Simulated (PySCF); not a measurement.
# GeClF2−, an adduct: interaction energy

What interaction energy should one expect for `[F][Ge][F]` with `[Cl-]`?

Programs: PySCF 2.14.0. All values are calculated, for the isolated system unless a continuum is named. Atoms count from 0, parts from 1.

## 1. The system as given

4 atoms, charge -1, multiplicity 1; geometry: GFN2-xTB. Parts: 1 = atoms 0–2, `[F][Ge][F]`, charge 0; 2 = atom 3, `[Cl-]`, charge -1. In the given geometry Ge1 and Cl3 of different parts are bonded (2.36 Å), so values for the parts refer to these atom groups.

## 2. Relaxing the molecule at PBE0-D3(BJ)/def2-TZVPD

What the job is given:

```
{"job": {"xc": "PBE0", "basis": "def2-TZVPD", "d3": "d3bj", "grid": 3, "kind": "geom", "shake": 0.01}, "charge": -1, "multiplicity": 1, "parts": [{"atoms": "0-2", "charge": 0, "multiplicity": 1}, {"atoms": "3-3", "charge": -1, "multiplicity": 1}]}
F      0.230380    -0.021658    -1.443703
Ge     0.677188    -0.658037     0.344645
F     -0.893179     0.070489     1.303111
Cl     0.032098    -2.921313     0.129109
```

Started as:

```console
$ OMP_NUM_THREADS=1 python cluster_run.py task.json out
```

This one command runs all jobs of the session in turn.

The program printed:

```text
step   0  E = -2736.59951420  max force = 0.033785
step   1  E = -2736.61059936  max force = 0.027658
step   2  E = -2736.61342479  max force = 0.001453
step   3  E = -2736.61343530  max force = 0.000601
step   4  E = -2736.61343762  max force = 0.000047
optimisation converged
```

Run time: 89 s. Hardware: 1 thread of Arm Neoverse N1, shared host; peak memory 0.66 GiB.

Relaxation path:

| step | energy from step 0 (eV) | largest force component (eV/Å) |
| --- | --- | --- |
| 0 | 0.0000 | 1.7373 |
| 1 | -0.3016 | 1.4222 |
| 2 | -0.3785 | 0.0747 |
| 3 | -0.3788 | 0.0309 |
| 4 | -0.3789 | 0.0024 |

Distances of close pairs at the start and the end, largest changes first:

| bond | before (Å) | after (Å) | change (Å) |
| --- | --- | --- | --- |
| Ge1–F2 | 1.979 | 1.807 | -0.172 |
| F0–Ge1 | 1.950 | 1.806 | -0.144 |
| Ge1–Cl3 | 2.363 | 2.343 | -0.020 |

The end geometry stands in the next job.

| at the end point | value |
| --- | --- |
| point group (found at 0.08 Å tolerance) | Cs |
| rotational constants (GHz, main isotopes) | 5.062, 2.570, 2.181 |

Contacts at the end point (a selection, picked against the atoms' radii; other short pairs can be missing):

| atoms | distance (Å) | kind (by distance and angle) | angle (°) |
| --- | --- | --- | --- |
| Ge1···Cl3 | 2.34 | bonding distance | – |

Against the parts relaxed at this level the binding energy is -45.32 kcal/mol, without counterpoise.

## 3. Coupled-cluster interaction energy: CCSD(T) and MP2, 2.34 Å

What the job is given:

```
{"job": {"kind": "intercc", "basis": "aug-cc-pVDZ", "basis_mid": "aug-cc-pVTZ", "basis_large": "aug-cc-pVQZ"}, "charge": -1, "multiplicity": 1, "parts": [{"atoms": "0-2", "charge": 0, "multiplicity": 1}, {"atoms": "3-3", "charge": -1, "multiplicity": 1}]}
F      0.183732    -0.080631    -1.306255
Ge     0.681187    -0.600952     0.350429
F     -0.824440    -0.015007     1.159371
Cl     0.006002    -2.833929     0.129617
```

Method: CCSD(T)/aug-cc-pVDZ and MP2/aug-cc-pVTZ, aug-cc-pVQZ counterpoise interaction energy, frozen core, gas phase.

The program printed:

```text
part 1, own basis, geometry of the cluster
final grid: 36248 points
cycle   1  E = -2274.3215846872  dE = -8.934e-01  |g| = 7.679e-01  |ddm| = 2.376e+00
cycle   2  E = -2274.3823147590  dE = -6.073e-02  |g| = 6.394e-01  |ddm| = 1.399e+00
cycle   3  E = -2274.4375573713  dE = -5.524e-02  |g| = 3.848e-02  |ddm| = 5.307e-01
cycle   4  E = -2274.4384296833  dE = -8.723e-04  |g| = 1.445e-02  |ddm| = 1.110e-01
cycle   5  E = -2274.4385367513  dE = -1.071e-04  |g| = 5.203e-03  |ddm| = 3.910e-02
cycle   6  E = -2274.4385515835  dE = -1.483e-05  |g| = 1.575e-03  |ddm| = 1.452e-02
cycle   7  E = -2274.4385532971  dE = -1.714e-06  |g| = 4.878e-04  |ddm| = 4.875e-03
cycle   8  E = -2274.4385534574  dE = -1.604e-07  |g| = 7.914e-05  |ddm| = 1.740e-03
cycle   9  E = -2274.4385534607  dE = -3.213e-09  |g| = 2.110e-05  |ddm| = 2.078e-04
cycle  10  E = -2274.4385534608  dE = -1.451e-10  |g| = 1.043e-05  |ddm| = 3.485e-05
converged SCF energy = -2274.4385534608

part 2, own basis, geometry of the cluster
final grid: 11752 points
cycle   1  E = -459.5313811503  dE = -2.624e-01  |g| = 3.308e-01  |ddm| = 5.018e-01
cycle   2  E = -459.5679486961  dE = -3.657e-02  |g| = 1.745e-01  |ddm| = 9.729e-01
cycle   3  E = -459.5736707431  dE = -5.722e-03  |g| = 1.447e-02  |ddm| = 1.846e-01
cycle   4  E = -459.5737325466  dE = -6.180e-05  |g| = 2.898e-03  |ddm| = 3.265e-02
cycle   5  E = -459.5737369306  dE = -4.384e-06  |g| = 3.723e-04  |ddm| = 1.275e-02
cycle   6  E = -459.5737370341  dE = -1.035e-07  |g| = 1.955e-05  |ddm| = 2.526e-03
cycle   7  E = -459.5737370343  dE = -2.409e-10  |g| = 2.152e-06  |ddm| = 8.779e-05
converged SCF energy = -459.5737370343

part 1, own basis, relaxed alone
final grid: 36248 points
cycle   1  E = -2274.3417424403  dE = -7.807e-01  |g| = 7.360e-01  |ddm| = 2.447e+00
cycle   2  E = -2274.3993272544  dE = -5.758e-02  |g| = 5.846e-01  |ddm| = 1.304e+00
cycle   3  E = -2274.4446747391  dE = -4.535e-02  |g| = 3.555e-02  |ddm| = 4.900e-01
cycle   4  E = -2274.4454200807  dE = -7.453e-04  |g| = 1.308e-02  |ddm| = 1.064e-01
cycle   5  E = -2274.4455064865  dE = -8.641e-05  |g| = 4.513e-03  |ddm| = 3.600e-02
cycle   6  E = -2274.4455170517  dE = -1.057e-05  |g| = 1.405e-03  |ddm| = 1.259e-02
cycle   7  E = -2274.4455182515  dE = -1.200e-06  |g| = 4.095e-04  |ddm| = 4.176e-03
cycle   8  E = -2274.4455183581  dE = -1.066e-07  |g| = 6.516e-05  |ddm| = 1.439e-03
cycle   9  E = -2274.4455183603  dE = -2.166e-09  |g| = 1.176e-05  |ddm| = 1.757e-04
cycle  10  E = -2274.4455183604  dE = -7.640e-11  |g| = 3.122e-06  |ddm| = 2.773e-05
converged SCF energy = -2274.4455183604

part 2, own basis, relaxed alone: E = -459.5737370343 (as before)

cluster
final grid: 6248 points
cycle   1  E = -2734.0624384000  dE = -9.107e-02  |g| = 1.356e-01  |ddm| = 1.401e+00
cycle   2  E = -2734.0751896655  dE = -1.275e-02  |g| = 5.626e-02  |ddm| = 4.687e-01
cycle   3  E = -2734.0779857331  dE = -2.796e-03  |g| = 2.589e-02  |ddm| = 2.064e-01
cycle   4  E = -2734.0786685186  dE = -6.828e-04  |g| = 6.275e-03  |ddm| = 1.303e-01
cycle   5  E = -2734.0787045938  dE = -3.608e-05  |g| = 2.141e-03  |ddm| = 2.575e-02
cycle   6  E = -2734.0787072146  dE = -2.621e-06  |g| = 5.895e-04  |ddm| = 6.142e-03
cycle   7  E = -2734.0787074305  dE = -2.159e-07  |g| = 1.642e-04  |ddm| = 1.739e-03
cycle   8  E = -2734.0787074460  dE = -1.557e-08  |g| = 6.795e-05  |ddm| = 4.825e-04
cycle   9  E = -2734.0787074474  dE = -1.421e-09  |g| = 1.869e-05  |ddm| = 1.148e-04
cycle  10  E = -2734.0787074477  dE = -2.201e-10  |g| = 5.905e-06  |ddm| = 4.640e-05
converged SCF energy = -2734.0787074477

part 1 in the basis of the cluster
final grid: 6248 points
cycle   1  E = -2274.4387808293  dE = -2.218e-04  |g| = 2.957e-03  |ddm| = 3.343e-01
cycle   2  E = -2274.4387835913  dE = -2.762e-06  |g| = 5.300e-04  |ddm| = 3.325e-02
cycle   3  E = -2274.4387836561  dE = -6.477e-08  |g| = 2.274e-04  |ddm| = 4.328e-03
cycle   4  E = -2274.4387836612  dE = -5.134e-09  |g| = 2.380e-05  |ddm| = 5.099e-04
cycle   5  E = -2274.4387836613  dE = -1.291e-10  |g| = 1.256e-05  |ddm| = 7.152e-05
converged SCF energy = -2274.4387836613

part 2 in the basis of the cluster
final grid: 6248 points
cycle   1  E = -459.5735187585  dE = -3.776e-05  |g| = 1.360e-03  |ddm| = 6.432e-02
cycle   2  E = -459.5735194078  dE = -6.492e-07  |g| = 2.755e-04  |ddm| = 6.823e-03
cycle   3  E = -459.5735194556  dE = -4.781e-08  |g| = 1.312e-04  |ddm| = 1.376e-03
cycle   4  E = -459.5735194611  dE = -5.465e-09  |g| = 1.898e-05  |ddm| = 4.051e-04
cycle   5  E = -459.5735194615  dE = -3.995e-10  |g| = 1.585e-06  |ddm| = 1.602e-04
converged SCF energy = -459.5735194615

Interaction energy (kcal/mol)
  counterpoise      -45.033
  uncorrected       -47.608
  dispersion part     0.000
  deformation         2.554
  binding           -42.479

Decomposition of the uncorrected value (kcal/mol)
  electrostatic     -98.136
  Pauli             123.655
  orbital           -67.353
  dispersion          0.000
  correlation        -5.773

Charge of each part in the cluster: -0.276 -0.724
part 1, own basis, geometry of the cluster
final grid: 36248 points
cycle   1  E = -2274.3388648690  dE = -8.981e-01  |g| = 7.791e-01  |ddm| = 5.987e+00
cycle   2  E = -2274.3998363345  dE = -6.097e-02  |g| = 6.542e-01  |ddm| = 1.406e+00
cycle   3  E = -2274.4563209466  dE = -5.648e-02  |g| = 3.998e-02  |ddm| = 7.297e-01
cycle   4  E = -2274.4572362986  dE = -9.154e-04  |g| = 1.433e-02  |ddm| = 2.123e-01
cycle   5  E = -2274.4573499605  dE = -1.137e-04  |g| = 4.867e-03  |ddm| = 8.242e-02
cycle   6  E = -2274.4573616759  dE = -1.172e-05  |g| = 1.856e-03  |ddm| = 1.929e-02
cycle   7  E = -2274.4573634486  dE = -1.773e-06  |g| = 5.614e-04  |ddm| = 6.269e-03
cycle   8  E = -2274.4573636646  dE = -2.160e-07  |g| = 9.957e-05  |ddm| = 2.180e-03
cycle   9  E = -2274.4573636695  dE = -4.937e-09  |g| = 2.014e-05  |ddm| = 4.651e-04
cycle  10  E = -2274.4573636697  dE = -1.783e-10  |g| = 8.952e-06  |ddm| = 6.326e-05
converged SCF energy = -2274.4573636697

part 2, own basis, geometry of the cluster
final grid: 11752 points
cycle   1  E = -459.5342451570  dE = -2.626e-01  |g| = 3.296e-01  |ddm| = 7.092e-01
cycle   2  E = -459.5708423922  dE = -3.660e-02  |g| = 1.774e-01  |ddm| = 9.359e-01
cycle   3  E = -459.5765244725  dE = -5.682e-03  |g| = 1.539e-02  |ddm| = 4.004e-01
cycle   4  E = -459.5765884905  dE = -6.402e-05  |g| = 3.203e-03  |ddm| = 3.479e-02
cycle   5  E = -459.5765934595  dE = -4.969e-06  |g| = 4.344e-04  |ddm| = 1.106e-02
cycle   6  E = -459.5765936147  dE = -1.552e-07  |g| = 3.518e-05  |ddm| = 2.672e-03
cycle   7  E = -459.5765936161  dE = -1.445e-09  |g| = 1.941e-06  |ddm| = 2.890e-04
cycle   8  E = -459.5765936161  dE = -2.160e-12  |g| = 1.965e-07  |ddm| = 5.823e-06
converged SCF energy = -459.5765936161

part 1, own basis, relaxed alone
final grid: 36248 points
cycle   1  E = -2274.3595176671  dE = -7.859e-01  |g| = 7.475e-01  |ddm| = 6.142e+00
cycle   2  E = -2274.4174007893  dE = -5.788e-02  |g| = 6.001e-01  |ddm| = 1.363e+00
cycle   3  E = -2274.4639102221  dE = -4.651e-02  |g| = 3.681e-02  |ddm| = 6.805e-01
cycle   4  E = -2274.4646925997  dE = -7.824e-04  |g| = 1.296e-02  |ddm| = 1.912e-01
cycle   5  E = -2274.4647851219  dE = -9.252e-05  |g| = 3.811e-03  |ddm| = 7.362e-02
cycle   6  E = -2274.4647933049  dE = -8.183e-06  |g| = 1.532e-03  |ddm| = 1.552e-02
cycle   7  E = -2274.4647943006  dE = -9.957e-07  |g| = 4.718e-04  |ddm| = 4.807e-03
cycle   8  E = -2274.4647944325  dE = -1.319e-07  |g| = 8.350e-05  |ddm| = 1.781e-03
cycle   9  E = -2274.4647944359  dE = -3.353e-09  |g| = 1.488e-05  |ddm| = 3.750e-04
cycle  10  E = -2274.4647944360  dE = -1.055e-10  |g| = 3.685e-06  |ddm| = 5.372e-05
converged SCF energy = -2274.4647944360

part 2, own basis, relaxed alone: E = -459.5765936161 (as before)

cluster
final grid: 6248 points
cycle   1  E = -2734.0842855701  dE = -9.113e-02  |g| = 1.404e-01  |ddm| = 1.506e+00
cycle   2  E = -2734.0971429411  dE = -1.286e-02  |g| = 5.836e-02  |ddm| = 5.074e-01
cycle   3  E = -2734.0999264193  dE = -2.783e-03  |g| = 2.693e-02  |ddm| = 2.362e-01
cycle   4  E = -2734.1006775726  dE = -7.512e-04  |g| = 6.565e-03  |ddm| = 1.569e-01
cycle   5  E = -2734.1007159151  dE = -3.834e-05  |g| = 2.317e-03  |ddm| = 3.284e-02
cycle   6  E = -2734.1007186056  dE = -2.691e-06  |g| = 7.390e-04  |ddm| = 7.662e-03
cycle   7  E = -2734.1007188821  dE = -2.765e-07  |g| = 1.793e-04  |ddm| = 2.272e-03
cycle   8  E = -2734.1007189039  dE = -2.187e-08  |g| = 5.406e-05  |ddm| = 6.585e-04
cycle   9  E = -2734.1007189051  dE = -1.148e-09  |g| = 2.344e-05  |ddm| = 1.357e-04
cycle  10  E = -2734.1007189053  dE = -2.024e-10  |g| = 7.138e-06  |ddm| = 5.005e-05
converged SCF energy = -2734.1007189053

part 1 in the basis of the cluster
final grid: 6248 points
cycle   1  E = -2274.4574239797  dE = -5.546e-05  |g| = 1.345e-03  |ddm| = 2.394e-01
cycle   2  E = -2274.4574245643  dE = -5.847e-07  |g| = 1.820e-04  |ddm| = 1.662e-02
cycle   3  E = -2274.4574245752  dE = -1.082e-08  |g| = 6.950e-05  |ddm| = 2.101e-03
cycle   4  E = -2274.4574245755  dE = -3.952e-10  |g| = 9.058e-06  |ddm| = 1.646e-04
converged SCF energy = -2274.4574245755

part 2 in the basis of the cluster
final grid: 6248 points
cycle   1  E = -459.5763618248  dE = -9.738e-06  |g| = 9.781e-04  |ddm| = 7.164e-02
cycle   2  E = -459.5763622690  dE = -4.443e-07  |g| = 2.757e-04  |ddm| = 5.840e-03
cycle   3  E = -459.5763623159  dE = -4.682e-08  |g| = 1.146e-04  |ddm| = 1.456e-03
cycle   4  E = -459.5763623234  dE = -7.496e-09  |g| = 1.034e-05  |ddm| = 7.227e-04
cycle   5  E = -459.5763623235  dE = -1.306e-10  |g| = 1.082e-06  |ddm| = 1.770e-04
converged SCF energy = -459.5763623235

Interaction energy (kcal/mol)
  counterpoise      -46.284
  uncorrected       -48.581
  dispersion part     0.000
  deformation         3.382
  binding           -42.903

Decomposition of the uncorrected value (kcal/mol)
  electrostatic     -97.516
  Pauli             122.969
  orbital           -67.494
  dispersion          0.000
  correlation        -6.539

Charge of each part in the cluster: -0.276 -0.724
part 1 in the basis of the cluster: E(HF) = -2274.316166596  E2 = -0.522705836  E(CCSD corr) = -0.529498499  (T) = -0.015858597
part 2 in the basis of the cluster: E(HF) = -459.563768511  E2 = -0.160986768  E(CCSD corr) = -0.172479027  (T) = -0.004476438
cluster: E(HF) = -2733.942835721  E2 = -0.684771125  E(CCSD corr) = -0.701231900  (T) = -0.020354459

Counterpoise interaction energy (kcal/mol)
  hf_small                 -39.471
  mp2_small                -40.148
  ccsd_small               -39.003
  ccsdt_small              -39.015
  hf_large                 -42.001
  mp2_large                -46.284
  hf_middle                -41.669
  mp2_middle               -45.033
  scs_mp2_large            -44.357
  mp2_limit                -46.956
  ccsdt_less_mp2             1.133
  ccsdt_limit_estimate     -45.823
  bsse_mp2_large             2.297
```

Wall time 6.2 min (1 thread of Arm Neoverse N1, shared host); peak memory 1.5 GiB.

Contacts at this geometry (a selection, picked against the atoms' radii; other short pairs can be missing):

| atoms | distance (Å) | kind (by distance and angle) | angle (°) |
| --- | --- | --- | --- |
| Ge1···Cl3 | 2.34 | bonding distance | – |

Differences are taken before rounding.

| method | interaction energy (kcal/mol) | from CCSD(T), limit estimate (kcal/mol) |
| --- | --- | --- |
| HF/aug-cc-pVDZ | -39.47 | +6.35 |
| MP2/aug-cc-pVDZ | -40.15 | +5.68 |
| CCSD/aug-cc-pVDZ | -39.00 | +6.82 |
| CCSD(T)/aug-cc-pVDZ | -39.02 | +6.81 |
| HF/aug-cc-pVQZ | -42.00 | +3.82 |
| MP2/aug-cc-pVQZ | -46.28 | -0.46 |
| SCS-MP2/aug-cc-pVQZ | -44.36 | +1.47 |
| MP2, extrapolated | -46.96 | -1.13 |
| CCSD(T), limit estimate | -45.82 | 0 |

These energies keep the parts at their geometry in the cluster; deforming them to it costs 3.38 kcal/mol (MP2).

At this geometry Ge1 and Cl3 of different parts are bonded (2.34 Å), so this energy is that of a chemical bond rather than of a weak contact.

## 4. Coupled-cluster interaction energy: CCSD(T) and MP2, 2.46 Å

The job, as its differences from that of step 3:

```diff
@@ -4,2 +4,2 @@
 F     -0.824440    -0.015007     1.159371
-Cl     0.006002    -2.833929     0.129617
+Cl    -0.027757    -2.945578     0.118576
```

With the program's defaults for keys left out, this is: CCSD(T)/aug-cc-pVDZ and MP2/aug-cc-pVTZ, aug-cc-pVQZ counterpoise interaction energy, frozen core, gas phase.

The program printed:

```text
part 1, own basis, geometry of the cluster: E = -2274.4385534608 (as before)

part 2, own basis, geometry of the cluster: E = -459.5737370343 (as before)

part 1, own basis, relaxed alone: E = -2274.4455183604 (as before)

part 2, own basis, relaxed alone: E = -459.5737370343 (as before)

cluster
final grid: 6248 points
cycle   1  E = -2734.0639031706  dE = -7.273e-02  |g| = 1.204e-01  |ddm| = 1.214e+00
cycle   2  E = -2734.0744361962  dE = -1.053e-02  |g| = 5.016e-02  |ddm| = 4.039e-01
cycle   3  E = -2734.0768707490  dE = -2.435e-03  |g| = 2.360e-02  |ddm| = 1.899e-01
cycle   4  E = -2734.0774432511  dE = -5.725e-04  |g| = 5.871e-03  |ddm| = 1.150e-01
cycle   5  E = -2734.0774754326  dE = -3.218e-05  |g| = 2.168e-03  |ddm| = 2.385e-02
cycle   6  E = -2734.0774777289  dE = -2.296e-06  |g| = 7.131e-04  |ddm| = 5.300e-03
cycle   7  E = -2734.0774779658  dE = -2.369e-07  |g| = 2.233e-04  |ddm| = 1.580e-03
cycle   8  E = -2734.0774779880  dE = -2.224e-08  |g| = 6.992e-05  |ddm| = 5.773e-04
cycle   9  E = -2734.0774779904  dE = -2.347e-09  |g| = 1.737e-05  |ddm| = 1.716e-04
cycle  10  E = -2734.0774779906  dE = -2.228e-10  |g| = 5.780e-06  |ddm| = 4.840e-05
converged SCF energy = -2734.0774779906

part 1 in the basis of the cluster
final grid: 6248 points
cycle   1  E = -2274.4387595431  dE = -2.013e-04  |g| = 2.801e-03  |ddm| = 3.167e-01
cycle   2  E = -2274.4387620717  dE = -2.529e-06  |g| = 4.877e-04  |ddm| = 3.074e-02
cycle   3  E = -2274.4387621300  dE = -5.831e-08  |g| = 2.063e-04  |ddm| = 3.946e-03
cycle   4  E = -2274.4387621342  dE = -4.216e-09  |g| = 2.185e-05  |ddm| = 4.319e-04
cycle   5  E = -2274.4387621343  dE = -1.246e-10  |g| = 1.151e-05  |ddm| = 6.273e-05
converged SCF energy = -2274.4387621343

part 2 in the basis of the cluster
final grid: 6248 points
cycle   1  E = -459.5735189740  dE = -3.498e-05  |g| = 1.318e-03  |ddm| = 5.760e-02
cycle   2  E = -459.5735195988  dE = -6.247e-07  |g| = 2.718e-04  |ddm| = 6.063e-03
cycle   3  E = -459.5735196455  dE = -4.677e-08  |g| = 1.292e-04  |ddm| = 1.308e-03
cycle   4  E = -459.5735196510  dE = -5.435e-09  |g| = 1.846e-05  |ddm| = 4.153e-04
cycle   5  E = -459.5735196513  dE = -3.774e-10  |g| = 1.528e-06  |ddm| = 1.574e-04
converged SCF energy = -459.5735196513

Interaction energy (kcal/mol)
  counterpoise      -44.218
  uncorrected       -46.381
  dispersion part     0.000
  deformation         2.554
  binding           -41.664

Decomposition of the uncorrected value (kcal/mol)
  electrostatic     -77.839
  Pauli              90.932
  orbital           -54.154
  dispersion          0.000
  correlation        -5.319

Charge of each part in the cluster: -0.248 -0.752
part 1, own basis, geometry of the cluster: E = -2274.4573636697 (as before)

part 2, own basis, geometry of the cluster: E = -459.5765936161 (as before)

part 1, own basis, relaxed alone: E = -2274.4647944360 (as before)

part 2, own basis, relaxed alone: E = -459.5765936161 (as before)

cluster
final grid: 6248 points
cycle   1  E = -2734.0856716203  dE = -7.278e-02  |g| = 1.249e-01  |ddm| = 1.240e+00
cycle   2  E = -2734.0963068152  dE = -1.064e-02  |g| = 5.193e-02  |ddm| = 4.777e-01
cycle   3  E = -2734.0987352541  dE = -2.428e-03  |g| = 2.468e-02  |ddm| = 2.227e-01
cycle   4  E = -2734.0993657825  dE = -6.305e-04  |g| = 6.181e-03  |ddm| = 1.474e-01
cycle   5  E = -2734.0994005107  dE = -3.473e-05  |g| = 2.266e-03  |ddm| = 3.077e-02
cycle   6  E = -2734.0994029779  dE = -2.467e-06  |g| = 8.135e-04  |ddm| = 6.343e-03
cycle   7  E = -2734.0994032620  dE = -2.841e-07  |g| = 2.110e-04  |ddm| = 1.925e-03
cycle   8  E = -2734.0994032866  dE = -2.462e-08  |g| = 7.310e-05  |ddm| = 6.905e-04
cycle   9  E = -2734.0994032885  dE = -1.886e-09  |g| = 2.073e-05  |ddm| = 1.960e-04
cycle  10  E = -2734.0994032888  dE = -2.665e-10  |g| = 6.936e-06  |ddm| = 6.315e-05
converged SCF energy = -2734.0994032888

part 1 in the basis of the cluster
final grid: 6248 points
cycle   1  E = -2274.4574180483  dE = -5.023e-05  |g| = 1.268e-03  |ddm| = 2.031e-01
cycle   2  E = -2274.4574185906  dE = -5.423e-07  |g| = 1.681e-04  |ddm| = 1.490e-02
cycle   3  E = -2274.4574186008  dE = -1.020e-08  |g| = 5.733e-05  |ddm| = 1.932e-03
cycle   4  E = -2274.4574186011  dE = -3.015e-10  |g| = 8.985e-06  |ddm| = 1.404e-04
converged SCF energy = -2274.4574186011

part 2 in the basis of the cluster
final grid: 6248 points
cycle   1  E = -459.5763637690  dE = -9.230e-06  |g| = 9.663e-04  |ddm| = 6.843e-02
cycle   2  E = -459.5763642073  dE = -4.382e-07  |g| = 2.737e-04  |ddm| = 5.244e-03
cycle   3  E = -459.5763642536  dE = -4.633e-08  |g| = 1.137e-04  |ddm| = 1.424e-03
cycle   4  E = -459.5763642611  dE = -7.437e-09  |g| = 9.938e-06  |ddm| = 7.142e-04
cycle   5  E = -459.5763642612  dE = -1.204e-10  |g| = 1.083e-06  |ddm| = 1.664e-04
converged SCF energy = -459.5763642612

Interaction energy (kcal/mol)
  counterpoise      -45.222
  uncorrected       -47.181
  dispersion part     0.000
  deformation         3.382
  binding           -41.840

Decomposition of the uncorrected value (kcal/mol)
  electrostatic     -77.363
  Pauli              90.432
  orbital           -54.284
  dispersion          0.000
  correlation        -5.966

Charge of each part in the cluster: -0.248 -0.752
part 1 in the basis of the cluster: E(HF) = -2274.316109323  E2 = -0.522426081  E(CCSD corr) = -0.529228801  (T) = -0.015829808
part 2 in the basis of the cluster: E(HF) = -459.563756050  E2 = -0.160674793  E(CCSD corr) = -0.172137396  (T) = -0.004425264
cluster: E(HF) = -2733.942418052  E2 = -0.684801682  E(CCSD corr) = -0.701348364  (T) = -0.020473682

Counterpoise interaction energy (kcal/mol)
  hf_small                 -39.252
  mp2_small                -40.320
  ccsd_small               -39.241
  ccsdt_small              -39.378
  hf_large                 -41.177
  mp2_large                -45.222
  hf_middle                -40.911
  mp2_middle               -44.218
  scs_mp2_large            -43.519
  mp2_limit                -45.760
  ccsdt_less_mp2             0.941
  ccsdt_limit_estimate     -44.818
  bsse_mp2_large             1.959
```

Wall time 6 min (1 thread of Arm Neoverse N1, shared host); peak memory 1.5 GiB.

Contacts at this geometry (a selection, picked against the atoms' radii; other short pairs can be missing):

| atoms | distance (Å) | kind (by distance and angle) | angle (°) |
| --- | --- | --- | --- |
| Ge1···Cl3 | 2.46 | bonding distance | – |

| method | interaction energy (kcal/mol) | from CCSD(T), limit estimate (kcal/mol) |
| --- | --- | --- |
| HF/aug-cc-pVDZ | -39.25 | +5.57 |
| MP2/aug-cc-pVDZ | -40.32 | +4.50 |
| CCSD/aug-cc-pVDZ | -39.24 | +5.58 |
| CCSD(T)/aug-cc-pVDZ | -39.38 | +5.44 |
| HF/aug-cc-pVQZ | -41.18 | +3.64 |
| MP2/aug-cc-pVQZ | -45.22 | -0.40 |
| SCS-MP2/aug-cc-pVQZ | -43.52 | +1.30 |
| MP2, extrapolated | -45.76 | -0.94 |
| CCSD(T), limit estimate | -44.82 | 0 |

These energies keep the parts at their geometry in the cluster; deforming them to it costs 3.38 kcal/mol (MP2).

(Continued in part 2 of 4.)
